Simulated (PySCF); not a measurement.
# One shape, several levels: C5H11NO (SMILES CCCCC(N)=O)

Aim: a comparison of 4 runs (HF/STO-3G, HF/3-21G, B3LYP/6-31G*, SCS-MP2/6-31G*) of C5H11NO. 

Program for the calculation: PySCF 2.14.0.

1 further run of the same task is left out (set aside as unsound or not needed).

## Step 1: The system as given

C5H11NO: 18 atoms, total charge 0, spin state singlet. SMILES: `CCCCC(N)=O`. The C4–H15 distance was set to 1.962 Å, away from the relaxed value. At this shape a bond of the SMILES string is far longer than usual.

Bond lengths: C1–C2 1.524 Å, C2–C3 1.527 Å, C3–C4 1.532 Å, C4–C5 1.517 Å, C5–N6 1.355 Å, C5–O7 1.209 Å, C1–H8 1.088 Å, C1–H9 1.088 Å, C1–H10 1.087 Å, C2–H11 1.093 Å, C2–H12 1.092 Å, C3–H13 1.092 Å, C3–H14 1.093 Å, C4–H16 1.092 Å, N6–H17 1.006 Å, N6–H18 1.004 Å. Some angles: C1–C2–C3 111.6°, C2–C3–C4 111.9°, C3–C4–C5 109.7°, C4–C5–N6 114.1°, C4–C5–O7 123.9°, N6–C5–O7 122.0°, C1–C2–H11 109.5°, C1–C2–H12 109.4°, C3–C2–H11 109.4°, C3–C2–H12 109.3°.

## Step 2: A single-point energy at HF/STO-3G (run 1)

Input file job.py:

```python
from pyscf import gto, scf

mol = gto.M(
    atom='''
C    1.252277  -1.369242  -2.176446
C    0.431627  -1.208402  -0.902626
C   -0.257843   0.152678  -0.847206
C   -1.069473   0.329768   0.440524
C   -1.701313   1.708398   0.460834
N   -2.871893   1.790368  -0.217606
O   -1.207883   2.668138   1.006654
H    0.616357  -1.284612  -3.055226
H    2.018397  -0.599482  -2.234066
H    1.739447  -2.341022  -2.197736
H   -0.320983  -1.999112  -0.851946
H    1.084677  -1.316772  -0.034306
H    0.493577   0.942908  -0.900136
H   -0.915033   0.261018  -1.714126
H    0.125280   0.176750   1.989770
H   -1.838903  -0.441422   0.508554
H   -3.330103   2.683468  -0.288866
H   -3.275263   1.002708  -0.691496
''',
    charge=0,
    max_memory=1860,
    verbose=3,
    spin=0,
    basis='sto-3g',
)

calc0 = scf.RHF(mol)
calc0.conv_tol = 1e-10
calc0.kernel()
if not calc0.converged:
    calc0 = calc0.newton().run(calc0.mo_coeff, calc0.mo_occ)

etot = calc0.e_tot
print('E = %.10f Eh' % etot)
```

Started as:

```sh
$ OMP_NUM_THREADS=1 python job.py
```

The program printed:

```text
converged SCF energy = -320.794560257516
E = -320.7945602575 Eh
```

Wall time 2 s (1 thread of Intel Xeon at 2.70GHz, shared host); peak memory 0.1 GiB.

## Step 3: A single-point energy at HF/3-21G (run 2)

Input file job.py:

```python
from pyscf import gto, scf

molecule = gto.Mole()
molecule.atom = '''
C        1.252277      -1.369242      -2.176446
C        0.431627      -1.208402      -0.902626
C       -0.257843       0.152678      -0.847206
C       -1.069473       0.329768       0.440524
C       -1.701313       1.708398       0.460834
N       -2.871893       1.790368      -0.217606
O       -1.207883       2.668138       1.006654
H        0.616357      -1.284612      -3.055226
H        2.018397      -0.599482      -2.234066
H        1.739447      -2.341022      -2.197736
H       -0.320983      -1.999112      -0.851946
H        1.084677      -1.316772      -0.034306
H        0.493577       0.942908      -0.900136
H       -0.915033       0.261018      -1.714126
H        0.125280       0.176750       1.989770
H       -1.838903      -0.441422       0.508554
H       -3.330103       2.683468      -0.288866
H       -3.275263       1.002708      -0.691496
'''
molecule.verbose = 3
molecule.max_memory = 1860
molecule.basis = '3-21g'
molecule.build()

mf = scf.RHF(molecule)
mf.conv_tol = 1e-10
mf.kernel()
if not mf.converged:
    mf = mf.newton().run(mf.mo_coeff, mf.mo_occ)

energy = mf.e_tot
print('E = %.10f Eh' % energy)
```

Started as:

```sh
$ OMP_NUM_THREADS=1 python job.py
```

The program printed:

```text
converged SCF energy = -323.123673533843
E = -323.1236735338 Eh
```

Run time: 1.8 s. Hardware: 1 thread of Intel Xeon at 2.70GHz, shared host; peak memory 0.15 GiB.

## Step 4: The energy at B3LYP/6-31G(d) (spherical functions) (run 3)

Input file start.xyz:

```xyz
18
C5H11NO
C      1.252277    -1.369242    -2.176446
C      0.431627    -1.208402    -0.902626
C     -0.257843     0.152678    -0.847206
C     -1.069473     0.329768     0.440524
C     -1.701313     1.708398     0.460834
N     -2.871893     1.790368    -0.217606
O     -1.207883     2.668138     1.006654
H      0.616357    -1.284612    -3.055226
H      2.018397    -0.599482    -2.234066
H      1.739447    -2.341022    -2.197736
H     -0.320983    -1.999112    -0.851946
H      1.084677    -1.316772    -0.034306
H      0.493577     0.942908    -0.900136
H     -0.915033     0.261018    -1.714126
H      0.125280     0.176750     1.989770
H     -1.838903    -0.441422     0.508554
H     -3.330103     2.683468    -0.288866
H     -3.275263     1.002708    -0.691496
```

Input file job.py:

```python
from pyscf import gto, dft

mol = gto.M(
    atom='start.xyz',
    max_memory=1860,
    basis='6-31g*',
    charge=0,
    verbose=3,
)

mf = dft.RKS(mol)
mf.xc = 'b3lyp'
mf.grids.level = 5
mf.conv_tol = 1e-10
mf.kernel()
if not mf.converged:
    mf = mf.newton().run(mf.mo_coeff, mf.mo_occ)

etot = mf.e_tot
print('E(%s) = %.9f' % ('B3LYP', etot))
```

Started as:

```sh
$ OMP_NUM_THREADS=1 python job.py
```

The program printed:

```text
converged SCF energy = -327.020340137539
E(B3LYP) = -327.020340138
```

Wall time 60 s (1 thread of Intel Xeon at 2.70GHz, shared host); peak memory 0.7 GiB.

## Step 5: The energy at SCS-MP2/6-31G(d) (spherical functions) (run 4)

Input file run.py:

```python
from pyscf import gto, mp

mol = gto.M(
    atom=[
    ('C', (1.252277, -1.369242, -2.176446)),
    ('C', (0.431627, -1.208402, -0.902626)),
    ('C', (-0.257843, 0.152678, -0.847206)),
    ('C', (-1.069473, 0.329768, 0.440524)),
    ('C', (-1.701313, 1.708398, 0.460834)),
    ('N', (-2.871893, 1.790368, -0.217606)),
    ('O', (-1.207883, 2.668138, 1.006654)),
    ('H', (0.616357, -1.284612, -3.055226)),
    ('H', (2.018397, -0.599482, -2.234066)),
    ('H', (1.739447, -2.341022, -2.197736)),
    ('H', (-0.320983, -1.999112, -0.851946)),
    ('H', (1.084677, -1.316772, -0.034306)),
    ('H', (0.493577, 0.942908, -0.900136)),
    ('H', (-0.915033, 0.261018, -1.714126)),
    ('H', (0.125280, 0.176750, 1.989770)),
    ('H', (-1.838903, -0.441422, 0.508554)),
    ('H', (-3.330103, 2.683468, -0.288866)),
    ('H', (-3.275263, 1.002708, -0.691496)),
],
    basis='6-31g*',
    verbose=3,
    max_memory=1860,
    spin=0,
)

mf = mol.RHF()
mf.conv_tol = 1e-10
mf.kernel()
if not mf.converged:
    mf = mf.newton().run(mf.mo_coeff, mf.mo_occ)

pt = mp.MP2(mf, frozen=7).run()
e_final = mf.e_tot + 1.2 * pt.e_corr_os + pt.e_corr_ss / 3
print('Final energy', e_final)
```

Started as:

```sh
$ OMP_NUM_THREADS=1 python run.py
```

The program printed:

```text
converged SCF energy = -324.929555817384
E(RMP2) = -325.922560921744  E_corr = -0.9930051043605
E(SCS-RMP2) = -325.906584495792  E_corr = -0.977028678408554
Final energy -325.90658449579234
```

Wall time 9.3 s (1 thread of Intel Xeon at 2.70GHz, shared host); peak memory 0.45 GiB.

## Step 6: All runs side by side

```csv
run,level,integration grid,frozen core orbitals,energy (Eh),dipole moment (D) of the reference,HOMO energy (eV),LUMO energy (eV),wall time
1,HF/STO-3G,–,–,-320.794560,3.10,-7.83,5.60,2 s
2,HF/3-21G,–,–,-323.123674,4.62,-10.04,2.49,1.8 s
3,B3LYP/6-31G* (spherical functions),5,–,-327.020340,4.36,-6.57,-1.66,60 s
4,SCS-MP2/6-31G* (spherical functions),–,7,-325.906584,4.85,-10.12,2.27,9.3 s
```

## Step 7: What came out

| quantity | value |
| --- | --- |
| run 4: total energy | -325.90658 Eh |
| run 4: dipole moment (Hartree–Fock density) | 4.85 D |
| run 4: HOMO energy (Hartree–Fock orbitals) | -10.12 eV |
| run 4: LUMO energy (Hartree–Fock orbitals) | 2.27 eV |
| run 4: HOMO–LUMO gap (Hartree–Fock orbitals) | 12.39 eV |
| run 4: correlation energy (7 core orbitals frozen) | -977.0 mEh |

Over runs 1, 2, 3 the dipole moment (its size) runs from 3.10 D (HF/STO-3G) to 4.62 D (HF/3-21G). Over runs 1, 2, 3 the HOMO–LUMO gap runs from 4.90 eV (B3LYP/6-31G*) to 13.43 eV (HF/STO-3G). The two ends differ in method and basis. In run 1 the basis is minimal, so the values are rough. In runs 1, 2, 3, 4 a closed-shell determinant meets a far-stretched bond, which it describes badly. All runs together took 74 s, the longest 60 s.
